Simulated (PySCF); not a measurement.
# C₃H₉GaSi: NMR shifts and electronic excitations at several levels of theory, part 2 of 2

PySCF 2.14.0. Atoms count from 0. The steps go on from the part before.

## (8) Shielding tensors: PBE0/aug-cc-pVDZ

What the job is given:

```
{"job": {"kind": "nmr", "xc": "PBE0", "basis": "aug-cc-pVDZ", "pop": true}, "charge": 0, "multiplicity": 1}
C      1.039295    -0.214121     0.886940
C      1.098789     1.110174     0.105704
Ga    -0.706549     1.421747    -0.671264
C     -1.584511    -0.354481    -0.487172
Si    -0.119613    -1.431964    -0.006953
H      2.037183    -0.652805     1.058864
H      0.607765    -0.045465     1.890706
H      1.782795     1.015053    -0.759920
H      1.494112     1.948148     0.702391
H     -1.314952     2.718906    -1.312569
H     -2.148264    -0.682158    -1.373368
H     -2.304202    -0.292359     0.350500
H      0.556158    -1.942597    -1.246586
H     -0.451390    -2.611367     0.856713
```

With the program's defaults for keys left out, this is: GIAO PBE0/aug-cc-pVDZ NMR shielding, non-relativistic, gas phase.

Standard output:

```text
coarse grid: 51616 points
cycle   1  E = -2333.4549971432  dE = -2.088e-01  |g| = 5.228e-01  |ddm| = 8.269e+00
cycle   2  E = -2333.3995261930  dE =  5.547e-02  |g| = 6.731e-01  |ddm| = 2.831e+00
cycle   3  E = -2333.5268096544  dE = -1.273e-01  |g| = 5.551e-02  |ddm| = 1.519e+00
cycle   4  E = -2333.5276953268  dE = -8.857e-04  |g| = 1.695e-02  |ddm| = 2.205e-01
cycle   5  E = -2333.5277646749  dE = -6.935e-05  |g| = 4.373e-03  |ddm| = 6.537e-02
cycle   6  E = -2333.5277698815  dE = -5.207e-06  |g| = 1.746e-03  |ddm| = 1.356e-02
final grid: 107192 points
cycle   7  E = -2333.5278007061  dE =  8.191e-07  |g| = 2.506e-03  |ddm| = 1.670e-02
cycle   8  E = -2333.5277985816  dE =  2.124e-06  |g| = 3.709e-03  |ddm| = 1.329e-02
cycle   9  E = -2333.5278024939  dE = -3.912e-06  |g| = 9.300e-05  |ddm| = 7.813e-03
cycle  10  E = -2333.5278024962  dE = -2.290e-09  |g| = 8.354e-06  |ddm| = 3.568e-04
cycle  11  E = -2333.5278024962  dE = -1.273e-11  |g| = 4.844e-06  |ddm| = 3.762e-05
converged SCF energy = -2333.5278024962

GIAO shielding tensors (ppm)
atom      isotropic    diamagn.    paramagn.     s11        s22        s33       span
  0 C      184.625     197.251     -12.626    173.672    184.123    196.078     22.406
  1 C      178.113     211.037     -32.924    163.944    178.784    191.612     27.668
  2 Ga    1245.161    2637.795   -1392.634   1047.521   1217.620   1470.341    422.820
  3 C      200.783     194.095       6.688    172.070    203.351    226.927     54.857
  4 Si     445.054     889.046    -443.993    390.990    451.132    493.039    102.049
  5 H       29.814      29.623       0.191     24.406     27.779     37.256     12.850
  6 H       30.736      25.482       5.255     26.042     28.328     37.839     11.797
  7 H       31.246      26.672       4.574     25.969     28.954     38.815     12.846
  8 H       29.841      28.679       1.162     24.454     28.231     36.837     12.384
  9 H       24.035      25.891      -1.856     18.320     19.740     34.046     15.726
 10 H       31.222      30.374       0.848     26.274     27.778     39.613     13.340
 11 H       32.185      25.988       6.197     26.786     28.334     41.435     14.649
 12 H       27.357      25.927       1.430     23.739     25.016     33.315      9.575
 13 H       26.601      25.212       1.389     22.915     24.364     32.523      9.608
```

It took 34 s on 1 thread of Arm Neoverse V2, shared host; peak memory 0.96 GiB.

In short: δ C1 17.0, C0 10.5, C3 -5.7, Ga2 630, H9 7.36, H12 4.42 ppm (means over like atoms).

## (9) Shielding tensors: PBE0/pcSseg-0

Same as in step 8 but for these lines:

```diff
@@ -1,2 +1,2 @@
-{"job": {"kind": "nmr", "xc": "PBE0", "basis": "aug-cc-pVDZ", "pop": true}, "charge": 0, "multiplicity": 1}
+{"job": {"kind": "nmr", "xc": "PBE0", "basis": "pcSseg-0", "pop": true}, "charge": 0, "multiplicity": 1}
 C      1.039295    -0.214121     0.886940
```

Method: GIAO PBE0/pcSseg-0 NMR shielding, non-relativistic, gas phase.

Standard output:

```text
coarse grid: 51616 points
cycle   1  E = -2330.6832803083  dE = -7.541e-01  |g| = 4.405e-01  |ddm| = 3.795e+00
cycle   2  E = -2330.6568554766  dE =  2.642e-02  |g| = 5.237e-01  |ddm| = 1.143e+00
cycle   3  E = -2330.7322206072  dE = -7.537e-02  |g| = 3.664e-02  |ddm| = 6.938e-01
cycle   4  E = -2330.7326036716  dE = -3.831e-04  |g| = 8.459e-03  |ddm| = 7.680e-02
cycle   5  E = -2330.7326238744  dE = -2.020e-05  |g| = 1.261e-03  |ddm| = 1.810e-02
cycle   6  E = -2330.7326243093  dE = -4.349e-07  |g| = 5.577e-04  |ddm| = 2.460e-03
final grid: 107192 points
cycle   7  E = -2330.7326564077  dE =  1.309e-08  |g| = 7.182e-04  |ddm| = 2.513e-03
cycle   8  E = -2330.7326563032  dE =  1.045e-07  |g| = 9.488e-04  |ddm| = 1.955e-03
cycle   9  E = -2330.7326565435  dE = -2.402e-07  |g| = 4.500e-05  |ddm| = 1.158e-03
cycle  10  E = -2330.7326565440  dE = -5.293e-10  |g| = 6.968e-06  |ddm| = 6.211e-05
converged SCF energy = -2330.7326565440

GIAO shielding tensors (ppm)
atom      isotropic    diamagn.    paramagn.     s11        s22        s33       span
  0 C      187.284     252.111     -64.826    173.928    185.964    201.962     28.033
  1 C      177.168     246.908     -69.740    163.196    176.899    191.411     28.215
  2 Ga    1184.865    2626.554   -1441.689    940.904   1158.130   1455.561    514.657
  3 C      202.014     256.735     -54.722    170.278    205.477    230.286     60.008
  4 Si     405.005     876.827    -471.822    325.385    408.596    481.034    155.649
  5 H       31.763      31.273       0.490     25.419     29.196     40.674     15.255
  6 H       32.473      30.977       1.495     27.198     30.008     40.212     13.014
  7 H       32.766      29.551       3.214     27.061     30.126     41.110     14.048
  8 H       31.489      30.253       1.237     25.473     29.232     39.762     14.288
  9 H       25.147      27.971      -2.823     18.737     21.065     35.640     16.903
 10 H       32.990      31.376       1.615     27.355     28.913     42.704     15.349
 11 H       33.699      30.896       2.803     27.937     29.499     43.661     15.725
 12 H       28.632      28.331       0.300     24.466     26.401     35.028     10.562
 13 H       28.131      28.379      -0.248     23.824     25.749     34.821     10.997
```

Wall time 8 s (1 thread of Arm Neoverse V2, shared host); peak memory 0.52 GiB.

This run: δ C1 16.3, C0 6.2, C3 -8.5, Ga2 729, H9 7.68, H12 4.45 ppm (means over like atoms).

## (10) TDDFT and polarisability: HF/def2-SVPD

Same as in step 9 but for these lines:

```diff
@@ -1,2 +1,2 @@
-{"job": {"kind": "nmr", "xc": "PBE0", "basis": "pcSseg-0", "pop": true}, "charge": 0, "multiplicity": 1}
+{"job": {"kind": "uv", "xc": "HF", "basis": "def2-SVPD", "ip": true}, "charge": 0, "multiplicity": 1}
 C      1.039295    -0.214121     0.886940
```

Method: TDDFT HF/def2-SVPD, vertical, gas phase, core orbitals frozen in the response.

Standard output:

```text
final grid: 107192 points
cycle   1  E = -2330.5387535840  dE = -2.569e-02  |g| = 3.711e-01  |ddm| = 4.325e+00
cycle   2  E = -2330.5918091925  dE = -5.306e-02  |g| = 1.416e-01  |ddm| = 7.849e-01
cycle   3  E = -2330.5967261339  dE = -4.917e-03  |g| = 7.574e-02  |ddm| = 3.357e-01
cycle   4  E = -2330.5977484868  dE = -1.022e-03  |g| = 6.070e-03  |ddm| = 1.297e-01
cycle   5  E = -2330.5977711355  dE = -2.265e-05  |g| = 2.140e-03  |ddm| = 2.492e-02
cycle   6  E = -2330.5977734232  dE = -2.288e-06  |g| = 6.061e-04  |ddm| = 7.295e-03
cycle   7  E = -2330.5977736654  dE = -2.422e-07  |g| = 1.650e-04  |ddm| = 2.198e-03
cycle   8  E = -2330.5977736862  dE = -2.078e-08  |g| = 4.341e-05  |ddm| = 6.078e-04
cycle   9  E = -2330.5977736879  dE = -1.656e-09  |g| = 1.398e-05  |ddm| = 1.503e-04
cycle  10  E = -2330.5977736881  dE = -1.969e-10  |g| = 5.648e-06  |ddm| = 4.909e-05
converged SCF energy = -2330.5977736881

Static polarisability (au): isotropic 82.695, principal 68.502 83.435 96.149

Singlet excitations
state   eV       nm        f      main configurations
  1   5.5102    225.0   0.00020   H->L 0.80, H->L+1 0.09
  2   6.1980    200.0   0.00388   H-1->L 0.76, H-1->L+1 0.08
  3   7.2096    172.0   0.04526   H->L+1 0.56, H->L+3 0.12, H->L+4 0.10
  4   7.7981    159.0   0.09022   H->L+2 0.46, H-1->L+1 0.28
  5   8.2342    150.6   0.00919   H-2->L 0.71
  6   8.3835    147.9   0.03318   H-1->L+2 0.29, H->L+2 0.16, H->L+5 0.13
  7   8.4457    146.8   0.15416   H-1->L+1 0.33, H->L+2 0.16
  8   8.5884    144.4   0.04797   H->L+3 0.36, H->L+1 0.17, H->L+4 0.15
  9   8.7316    142.0   0.01272   H->L+4 0.16, H-2->L+1 0.14, H-1->L+2 0.12
 10   8.7999    140.9   0.01629   H->L+9 0.20, H->L+10 0.13

Triplet excitations (Tamm-Dancoff, eV): 5.0752 5.5997 6.6861 6.9692
Vertical ionisation energy (delta-SCF) = 8.4776 eV
```

It took 35 s on 1 thread of Arm Neoverse V2, shared host; peak memory 0.75 GiB.

The orbitals next to the gap, with their largest atomic shares:

| orbital | eV | atoms |
| --- | --- | --- |
| HOMO−3 | -12.11 | Si4 31 %, H12 28 %, C3 12 % |
| HOMO−2 | -11.42 | C0 31 %, Si4 18 %, C1 14 % |
| HOMO−1 | -10.55 | Ga2 21 %, C3 19 %, H9 17 % |
| HOMO | -9.89 | C1 28 %, C3 23 %, Ga2 19 % |
| LUMO | 1.53 | Ga2 63 %, H9 10 %, C3 7 % |
| LUMO+1 | 1.62 | Ga2 78 %, H9 5 % |
| LUMO+2 | 2.68 | Ga2 42 %, C3 12 %, H9 7 % |

With each of the 10 states as a Gaussian band of 0.4 eV half-width at 1/e, the curve within the window shown has maxima at 199 nm (ε 160), 146 nm (ε 10,000) L/(mol cm). Beyond the last state computed it falls off for lack of states. The curve at chosen wavelengths:

```tsv
nm	ε (L/mol/cm)
136	1463
141	6428
145	10167
150	8705
155	5621
159	4577
164	3449
168	2730
173	2080
178	1273
182	676
187	263
192	155
196	156
201	158
206	128
210	92
215	53
220	28
224	18
229	11
233	8
238	5
243	3
247	2
252	1
```

Further results of this job:

| property | computed |
| --- | --- |
| dipole moment (D) | 0.86 |
| polarisability (Å³) | 12.25 |
| HOMO–LUMO gap (eV) | 11.42 |
| −ε(HOMO) (eV) | 9.89 |

## (11) TDDFT and polarisability: LDA/def2-SVPD

Same as in step 10 but for these lines:

```diff
@@ -1,2 +1,2 @@
-{"job": {"kind": "uv", "xc": "HF", "basis": "def2-SVPD", "ip": true}, "charge": 0, "multiplicity": 1}
+{"job": {"kind": "uv", "xc": "LDA", "basis": "def2-SVPD", "ip": true}, "charge": 0, "multiplicity": 1}
 C      1.039295    -0.214121     0.886940
```

With the program's defaults for keys left out, this is: TDDFT LDA/def2-SVPD, vertical, gas phase, core orbitals frozen in the response.

Standard output:

```text
coarse grid: 51616 points
cycle   1  E = -2328.1538729129  dE = -2.796e-01  |g| = 1.034e+00  |ddm| = 4.723e+00
cycle   2  E = -2327.5982896783  dE =  5.556e-01  |g| = 1.837e+00  |ddm| = 3.588e+00
cycle   3  E = -2328.3368652979  dE = -7.386e-01  |g| = 2.003e-01  |ddm| = 2.705e+00
cycle   4  E = -2328.3483175474  dE = -1.145e-02  |g| = 8.051e-02  |ddm| = 3.630e-01
cycle   5  E = -2328.3493967590  dE = -1.079e-03  |g| = 1.829e-02  |ddm| = 1.143e-01
cycle   6  E = -2328.3494972927  dE = -1.005e-04  |g| = 6.953e-03  |ddm| = 4.363e-02
cycle   7  E = -2328.3495111925  dE = -1.390e-05  |g| = 1.691e-03  |ddm| = 1.032e-02
cycle   8  E = -2328.3495119433  dE = -7.508e-07  |g| = 4.685e-04  |ddm| = 2.987e-03
final grid: 107192 points
cycle   9  E = -2328.3495395488  dE = -8.434e-08  |g| = 6.724e-04  |ddm| = 1.077e-02
cycle  10  E = -2328.3495392966  dE =  2.522e-07  |g| = 1.148e-03  |ddm| = 2.958e-03
cycle  11  E = -2328.3495396912  dE = -3.946e-07  |g| = 1.923e-04  |ddm| = 1.726e-03
cycle  12  E = -2328.3495397027  dE = -1.146e-08  |g| = 1.675e-05  |ddm| = 2.911e-04
cycle  13  E = -2328.3495397027  dE = -6.094e-11  |g| = 4.857e-06  |ddm| = 2.943e-05
converged SCF energy = -2328.3495397027

Static polarisability (au): isotropic 95.345, principal 75.165 96.364 114.507

Singlet excitations
state   eV       nm        f      main configurations
  1   4.0177    308.6   0.00020   H->L 1.00
  2   4.4100    281.1   0.00146   H-1->L 1.00
  3   5.0042    247.8   0.00286   H-2->L 0.99
  4   5.2679    235.4   0.00051   H-3->L 1.00
  5   5.7480    215.7   0.01243   H->L+1 0.97
  6   5.9488    208.4   0.00213   H-4->L 0.99
  7   6.1325    202.2   0.00378   H->L+2 0.82, H-1->L+1 0.16
  8   6.1906    200.3   0.00320   H-1->L+1 0.74, H->L+2 0.16
  9   6.5046    190.6   0.00292   H-5->L 0.76, H->L+3 0.21
 10   6.5346    189.7   0.03290   H-1->L+2 0.47, H->L+3 0.33, H-5->L 0.13

Triplet excitations (Tamm-Dancoff, eV): 3.7790 4.1842 4.8947 5.2104
Vertical ionisation energy (delta-SCF) = 9.0116 eV
Vertical electron affinity (delta-SCF) = -0.0829 eV
```

Wall time 2.4 min (1 thread of Arm Neoverse V2, shared host); peak memory 0.71 GiB.

This run: HOMO -6.20 eV, LUMO -2.31 eV; lowest singlet 4.02 eV.

## (12) Excited states and response: PBE/def2-SVPD

Same as in step 11 but for these lines:

```diff
@@ -1,2 +1,2 @@
-{"job": {"kind": "uv", "xc": "LDA", "basis": "def2-SVPD", "ip": true}, "charge": 0, "multiplicity": 1}
+{"job": {"kind": "uv", "xc": "PBE", "basis": "def2-SVPD", "ip": true}, "charge": 0, "multiplicity": 1}
 C      1.039295    -0.214121     0.886940
```

Level: TDDFT PBE/def2-SVPD, vertical, gas phase, core orbitals frozen in the response.

Standard output:

```text
coarse grid: 51616 points
cycle   1  E = -2332.8618017770  dE = -2.943e-01  |g| = 9.713e-01  |ddm| = 4.719e+00
cycle   2  E = -2332.4040688228  dE =  4.577e-01  |g| = 1.692e+00  |ddm| = 3.392e+00
cycle   3  E = -2333.0318129229  dE = -6.277e-01  |g| = 1.691e-01  |ddm| = 2.500e+00
cycle   4  E = -2333.0401999887  dE = -8.387e-03  |g| = 7.389e-02  |ddm| = 3.360e-01
cycle   5  E = -2333.0411837829  dE = -9.838e-04  |g| = 1.577e-02  |ddm| = 9.891e-02
cycle   6  E = -2333.0412571023  dE = -7.332e-05  |g| = 5.661e-03  |ddm| = 3.574e-02
cycle   7  E = -2333.0412665602  dE = -9.458e-06  |g| = 1.374e-03  |ddm| = 8.808e-03
final grid: 107192 points
cycle   8  E = -2333.0412844923  dE =  1.337e-06  |g| = 2.719e-03  |ddm| = 1.356e-02
cycle   9  E = -2333.0412777940  dE =  6.698e-06  |g| = 5.571e-03  |ddm| = 9.998e-03
cycle  10  E = -2333.0412865549  dE = -8.761e-06  |g| = 2.328e-04  |ddm| = 6.735e-03
cycle  11  E = -2333.0412865714  dE = -1.657e-08  |g| = 3.667e-05  |ddm| = 3.998e-04
cycle  12  E = -2333.0412865717  dE = -2.924e-10  |g| = 8.855e-06  |ddm| = 6.041e-05
converged SCF energy = -2333.0412865717

Static polarisability (au): isotropic 93.619, principal 73.955 94.606 112.295

Singlet excitations
state   eV       nm        f      main configurations
  1   4.0952    302.8   0.00024   H->L 1.00
  2   4.5497    272.5   0.00133   H-1->L 1.00
  3   5.1474    240.9   0.00222   H-2->L 0.99
  4   5.5074    225.1   0.00078   H-3->L 1.00
  5   5.6980    217.6   0.01300   H->L+1 0.97
  6   6.1113    202.9   0.00055   H-4->L 0.65, H->L+2 0.30
  7   6.1366    202.0   0.00743   H->L+2 0.46, H-4->L 0.33, H-1->L+1 0.19
  8   6.1908    200.3   0.00361   H-1->L+1 0.69, H->L+2 0.22
  9   6.5024    190.7   0.01711   H->L+3 0.74, H-1->L+2 0.15
 10   6.6165    187.4   0.00554   H->L+4 0.82, H-5->L 0.10

Triplet excitations (Tamm-Dancoff, eV): 3.8242 4.2820 5.0358 5.4439
Vertical ionisation energy (delta-SCF) = 8.8333 eV
Vertical electron affinity (delta-SCF) = -0.2143 eV
```

Run time: 4.1 min. Hardware: 1 thread of Arm Neoverse V2, shared host; peak memory 0.76 GiB.

Key values: HOMO -6.06 eV, LUMO -2.05 eV; lowest singlet 4.10 eV.

## (13) Comparing the runs: NMR shifts

Shifts (ppm) of some atoms, chosen among heavy atoms and hydrogens apart, means over like atoms, with basis size and wall time:

| run | C1 | C0 | C3 | H9 | H5 | Ga2 | Si4 | functions | time |
| --- | --- | --- | --- | --- | --- | --- | --- | --- | --- |
| PBE0/6-31G* | 18.2 | 9.6 | -3.6 | 7.75 | 0.98 | 621 | -8.5 | 110 | 12 s |
| PBE0/def2-SVP | 15.5 | 8.6 | -5.8 | 7.13 | 0.87 | 619 | -34.1 | 137 | 15 s |
| PBE0/def2-TZVP | 16.6 | 10.3 | -6.3 | 7.23 | 1.01 | 684 | -29.7 | 232 | 35 s |
| PBE0/cc-pVDZ | 18.2 | 10.9 | -4.6 | 7.23 | 1.02 | 619 | -25.9 | 132 | 16 s |
| PBE0/cc-pVTZ | 16.3 | 10.2 | -6.9 | 7.08 | 1.03 | 648 | -25.7 | 293 | 55 s |
| PBE0/aug-cc-pVDZ | 17.0 | 10.5 | -5.7 | 7.36 | 1.12 | 630 | -28.3 | 213 | 34 s |
| PBE0/pcSseg-0 | 16.3 | 6.2 | -8.5 | 7.68 | 0.71 | 729 | -56.5 | 83 | 8 s |

## (14) Side by side: electronic excitations

Excitations and ground-state properties, with basis size and wall time:

| run | lowest singlet (eV) | brightest (eV) | f | gap (eV) | α (Å³) | μ (D) | functions | time |
| --- | --- | --- | --- | --- | --- | --- | --- | --- |
| HF/def2-SVPD | 5.51 | 8.45 | 0.154 | 11.42 | 12.25 | 0.86 | 194 | 35 s |
| LDA/def2-SVPD | 4.02 | 6.53 | 0.033 | 3.89 | 14.13 | 0.78 | 194 | 2.4 min |
| PBE/def2-SVPD | 4.10 | 6.50 | 0.017 | 4.01 | 13.87 | 0.80 | 194 | 4.1 min |

## (15) Results

This closing draws on all 2 parts.

| quantity | value |
| --- | --- |
| point group | C1 |
| rotational constants (main isotopes) | 4.18, 2.07, 1.48 GHz |
| 13C shifts against TMS (PBE0/6-31G*) | 18.2, 9.6, -3.6 ppm |
| 1H shifts against TMS (PBE0/6-31G*, means over atoms taken as alike) | 7.75, 4.54, 0.98, 0.80, -0.31 ppm |
| 71Ga shifts against GaH4- (PBE0/6-31G*) | 621 ppm |
| 29Si shifts against TMS (PBE0/6-31G*) | -8.5 ppm |
| lowest singlet (HF/def2-SVPD) | 5.51 eV (225 nm), f = 0.000 |
| brightest single state of those computed | state 7, 8.45 eV, f = 0.154 |
| lowest triplet | 5.08 eV |
| vertical ionisation energy (ΔSCF) | 8.48 eV |
| range of the shift of Ga2 | 619 to 729 ppm |
| range of the lowest singlet | 4.02 to 5.51 eV |

What this shows: Single values in the summary come from the first sound run of each kind (PBE0/6-31G*; HF/def2-SVPD), which need not be the best level. The start of the PBE0/def2-SVP relaxation was shaken at random by about 0.01 Å, so part of the energy gained, and of the first lengths quoted, undoes that. The optimisation took 11 steps and gained 0.185 eV; among the close pairs (by a distance rule), C1–Ga2 changed most, from 2.068 to 1.990 Å. No frequency check was run at this level, so the end point may be a saddle. At PBE0/6-31G*: Shielding is most anisotropic at Ga2 (span 346 ppm, paramagnetic term -1384 ppm). The lowest singlet, at 5.51 eV, is HOMO→LUMO 0.80, HOMO→LUMO+1 0.09 and is dark; of the 10 states computed, the strongest absorption comes from state 7 at 8.45 eV. The lowest triplet lies 0.44 eV below the lowest singlet (triplets in Tamm-Dancoff, singlets in full TDDFT). At HF/def2-SVPD, the highest states lie near or above the ionisation energy, where they hang on the basis. ΔSCF puts the ionisation energy at 8.48 eV, 1.41 eV below −ε(HOMO). In ppm, Ga2 moves most: its shift spreads over 111 ppm, from 619 (PBE0/cc-pVDZ) to 729 (PBE0/pcSseg-0). The lowest singlet runs from 4.02 eV (LDA/def2-SVPD) to 5.51 eV (HF/def2-SVPD), while the orbital gap spans 3.89 to 11.42 eV: the excitation energy moves far less from run to run than the orbital gap does. The lowest state need not be the same one in every run. The runs solved for a few states only, so the brightest column depends on that window. Spin-orbit coupling is left out, which matters for shieldings and couplings at and beside the heavy atoms.
